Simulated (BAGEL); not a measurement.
# CH6B2O (SMILES BBOC) at HF/6-31G(d) (density fitting with qzvpp-jkfit, spherical functions)

Aim: the vertical ionisation energy of CH6B2O at HF/6-31G* (density fitting with qzvpp-jkfit, spherical functions), from 2 runs. 

The results are computed with BAGEL 1.2.2.

2 further runs of the same task are left out: 2 set aside as unsound or not needed.

## 1. The structure to begin with

The species is CH6B2O (10 atoms), meant as a singlet with charge 0. SMILES: `BBOC`. Geometry: relaxed at GFN2-xTB. This is one conformer, not always the lowest.

Bond lengths: B1–B2 1.660 Å, B2–O3 1.336 Å, O3–C4 1.404 Å, B1–H5 1.174 Å, B1–H6 1.174 Å, B2–H7 1.187 Å, C4–H8 1.093 Å, C4–H9 1.095 Å, C4–H10 1.093 Å. Some angles: B1–B2–O3 129.9°, B2–O3–C4 124.1°, B1–B2–H7 119.0°, O3–B2–H7 111.1°, B2–B1–H5 122.4°, B2–B1–H6 122.4°, O3–C4–H8 108.8°, O3–C4–H9 111.8°, O3–C4–H10 108.8°, H5–B1–H6 115.0°.

## 2. A single-point energy at HF/6-31G(d) (density fitting with qzvpp-jkfit, spherical functions)

Input file hf.json:

```json
{ "bagel" : [

{
  "title" : "molecule",
  "basis" : "6-31gs.json",
  "df_basis" : "qzvpp-jkfit",
  "angstrom" : "true",
  "geometry" : [
    { "atom" : "B", "xyz" : [   -0.997520,    1.247270,   -0.592310 ] },
    { "atom" : "B", "xyz" : [   -0.069760,   -0.035430,   -1.093030 ] },
    { "atom" : "O", "xyz" : [    0.651460,   -0.903180,   -0.377500 ] },
    { "atom" : "C", "xyz" : [    0.754190,   -0.876310,    1.022200 ] },
    { "atom" : "H", "xyz" : [   -0.571180,    2.337470,   -0.508830 ] },
    { "atom" : "H", "xyz" : [   -2.145500,    1.145610,   -0.371070 ] },
    { "atom" : "H", "xyz" : [    0.006530,   -0.270910,   -2.253580 ] },
    { "atom" : "H", "xyz" : [    0.394020,   -1.828390,    1.420500 ] },
    { "atom" : "H", "xyz" : [    0.171990,   -0.057600,    1.457310 ] },
    { "atom" : "H", "xyz" : [    1.805790,   -0.758520,    1.296310 ] }
  ]
},
{ "title" : "hf" },
{ "title" : "print", "file" : "orbitals.molden", "orbitals" : "true" }

]}
```

The basis set 6-31G* is read from a file made from the Basis Set Exchange's data (not shown).

Run with:

```console
$ BAGEL_NUM_THREADS=1 BAGEL hf.json > hf.out
```

The log of the run:

```text
* using 1 threads per process

  ===============================================================
  ===============================================================

  *** Geometry ***

  { "atom" : "B", "xyz" : [     -1.885040,      2.356999,     -1.119304 ] },
  { "atom" : "B", "xyz" : [     -0.131827,     -0.066953,     -2.065527 ] },
  { "atom" : "O", "xyz" : [      1.231081,     -1.706763,     -0.713372 ] },
  { "atom" : "C", "xyz" : [      1.425213,     -1.655986,      1.931678 ] },
  { "atom" : "H", "xyz" : [     -1.079374,      4.417178,     -0.961549 ] },
  { "atom" : "H", "xyz" : [     -4.054407,      2.164889,     -0.701221 ] },
  { "atom" : "H", "xyz" : [      0.012340,     -0.511946,     -4.258649 ] },
  { "atom" : "H", "xyz" : [      0.744590,     -3.455156,      2.684356 ] },
  { "atom" : "H", "xyz" : [      0.325014,     -0.108848,      2.753917 ] },
  { "atom" : "H", "xyz" : [      3.412449,     -1.433395,      2.449671 ] },

  Number of auxiliary basis functions:      410

  Since a DF basis is specified, we compute 2- and 3-index integrals:
    o Being stored without compression. Storage requirement is 0.015 GB

  Number of basis functions:       68
  Number of electrons      :       30

    * METHOD: MOLECULE                             0.13

  *** RHF ***

  === Nuclear Repulsion ===
   100.8923637553

      * DIIS with orbital gradients will be used.

  === RHF iteration (6-31gs.json) ===
      0       -165.43298680          0.02014481           0.02
      1       -165.53312999          0.01249155           0.02
      2       -165.57520523          0.00215393           0.02
      3       -165.57709402          0.00026559           0.02
      4       -165.57713194          0.00008978           0.02
      5       -165.57713847          0.00003863           0.02
      6       -165.57714003          0.00001514           0.02
      7       -165.57714026          0.00000483           0.02
      8       -165.57714028          0.00000110           0.02
      9       -165.57714028          0.00000033           0.02
     10       -165.57714028          0.00000015           0.02
     11       -165.57714028          0.00000005           0.02
     12       -165.57714028          0.00000001           0.02
     13       -165.57714028          0.00000001           0.02
    * SCF iteration converged.

    * Permanent dipole moment:
           (    0.004030,    -0.083692,    -0.678937) a.u.

    * METHOD: HF                                   0.42

    * METHOD: PRINT                                0.01

  ===============================================================
```

Wall time 0.72 s (1 thread of Arm Neoverse V2, shared host); peak memory 0.084 GiB.

## 3. The doublet cation at the same level

Input file calc.json:

```json
{ "bagel" : [

{
  "title" : "molecule",
  "basis" : "6-31gs.json",
  "df_basis" : "qzvpp-jkfit",
  "angstrom" : true,
  "geometry" : [
    { "atom" : "B", "xyz" : [      -0.997520,       1.247270,      -0.592310 ] },
    { "atom" : "B", "xyz" : [      -0.069760,      -0.035430,      -1.093030 ] },
    { "atom" : "O", "xyz" : [       0.651460,      -0.903180,      -0.377500 ] },
    { "atom" : "C", "xyz" : [       0.754190,      -0.876310,       1.022200 ] },
    { "atom" : "H", "xyz" : [      -0.571180,       2.337470,      -0.508830 ] },
    { "atom" : "H", "xyz" : [      -2.145500,       1.145610,      -0.371070 ] },
    { "atom" : "H", "xyz" : [       0.006530,      -0.270910,      -2.253580 ] },
    { "atom" : "H", "xyz" : [       0.394020,      -1.828390,       1.420500 ] },
    { "atom" : "H", "xyz" : [       0.171990,      -0.057600,       1.457310 ] },
    { "atom" : "H", "xyz" : [       1.805790,      -0.758520,       1.296310 ] }
  ]
},

{
  "title" : "uhf",
  "charge" : 1,
  "nopen" : 1
},

{
  "title" : "print",
  "file" : "orbitals.molden",
  "orbitals" : true
}

]}
```

The basis set 6-31G* is read from a file made from the Basis Set Exchange's data (not shown).

Run with:

```console
$ BAGEL_NUM_THREADS=1 BAGEL calc.json > calc.out
```

The log of the run:

```text
* using 1 threads per process

  ===============================================================
  ===============================================================

  *** Geometry ***

  { "atom" : "B", "xyz" : [     -1.885040,      2.356999,     -1.119304 ] },
  { "atom" : "B", "xyz" : [     -0.131827,     -0.066953,     -2.065527 ] },
  { "atom" : "O", "xyz" : [      1.231081,     -1.706763,     -0.713372 ] },
  { "atom" : "C", "xyz" : [      1.425213,     -1.655986,      1.931678 ] },
  { "atom" : "H", "xyz" : [     -1.079374,      4.417178,     -0.961549 ] },
  { "atom" : "H", "xyz" : [     -4.054407,      2.164889,     -0.701221 ] },
  { "atom" : "H", "xyz" : [      0.012340,     -0.511946,     -4.258649 ] },
  { "atom" : "H", "xyz" : [      0.744590,     -3.455156,      2.684356 ] },
  { "atom" : "H", "xyz" : [      0.325014,     -0.108848,      2.753917 ] },
  { "atom" : "H", "xyz" : [      3.412449,     -1.433395,      2.449671 ] },

  Number of auxiliary basis functions:      410

  Since a DF basis is specified, we compute 2- and 3-index integrals:
    o Being stored without compression. Storage requirement is 0.015 GB

  Number of basis functions:       68
  Number of electrons      :       30

    * METHOD: MOLECULE                             0.13

  *** Open-shell HF ***

  === Nuclear Repulsion ===
   100.8923637553

      * DIIS with orbital gradients will be used.

  === UHF iteration (6-31gs.json) ===
      0       -165.05741142          0.04026198           0.05
      1       -165.14950519          0.03145572           0.05
      2       -165.17837533          0.02362347           0.05
      3       -165.21707942          0.00156345           0.05
      4       -165.21772021          0.00048432           0.05
      5       -165.21780993          0.00022738           0.05
      6       -165.21783979          0.00007207           0.05
      7       -165.21784516          0.00002583           0.05
      8       -165.21784651          0.00001562           0.05
      9       -165.21784724          0.00001245           0.05
     10       -165.21784751          0.00000939           0.05
     11       -165.21784774          0.00000684           0.05
     12       -165.21784780          0.00000323           0.05
     13       -165.21784782          0.00000201           0.05
     14       -165.21784783          0.00000113           0.05
     15       -165.21784783          0.00000046           0.05
     16       -165.21784783          0.00000034           0.05
     17       -165.21784783          0.00000015           0.05
     18       -165.21784783          0.00000012           0.05
     19       -165.21784783          0.00000007           0.05
     20       -165.21784783          0.00000003           0.05
     21       -165.21784783          0.00000002           0.05
     22       -165.21784783          0.00000001           0.05
     23       -165.21784783          0.00000001           0.05
     24       -165.21784783          0.00000001           0.05
    * SCF iteration converged.

    * S^2 (UHF) is 0.7703

    * Permanent dipole moment:
           (    0.817857,    -1.031333,     0.405171) a.u.

    * METHOD: UHF                                  1.25

    * METHOD: PRINT                                0.01

  ===============================================================
```

Wall time 1.6 s (1 thread of Arm Neoverse V2, shared host); peak memory 0.083 GiB.

## 4. Summary of results

Level: HF/6-31G* (density fitting with qzvpp-jkfit, spherical functions).

| quantity | value |
| --- | --- |
| singlet CH6B2O: total energy | -165.57714 Eh |
| singlet CH6B2O: dipole moment | 1.74 D |
| singlet CH6B2O: HOMO energy | -11.02 eV |
| singlet CH6B2O: LUMO energy | 2.40 eV |
| singlet CH6B2O: HOMO–LUMO gap | 13.42 eV |
| doublet cation: total energy | -165.21785 Eh |
| doublet cation: ⟨S²⟩ | 0.770 |
| vertical ionisation energy (to the doublet cation) | 9.777 eV |

**Reading.** Removing an electron at fixed nuclei costs 9.78 eV (225 kcal/mol). −ε(HOMO) before ionisation, 11.02 eV, is 1.24 eV above this ionisation energy.
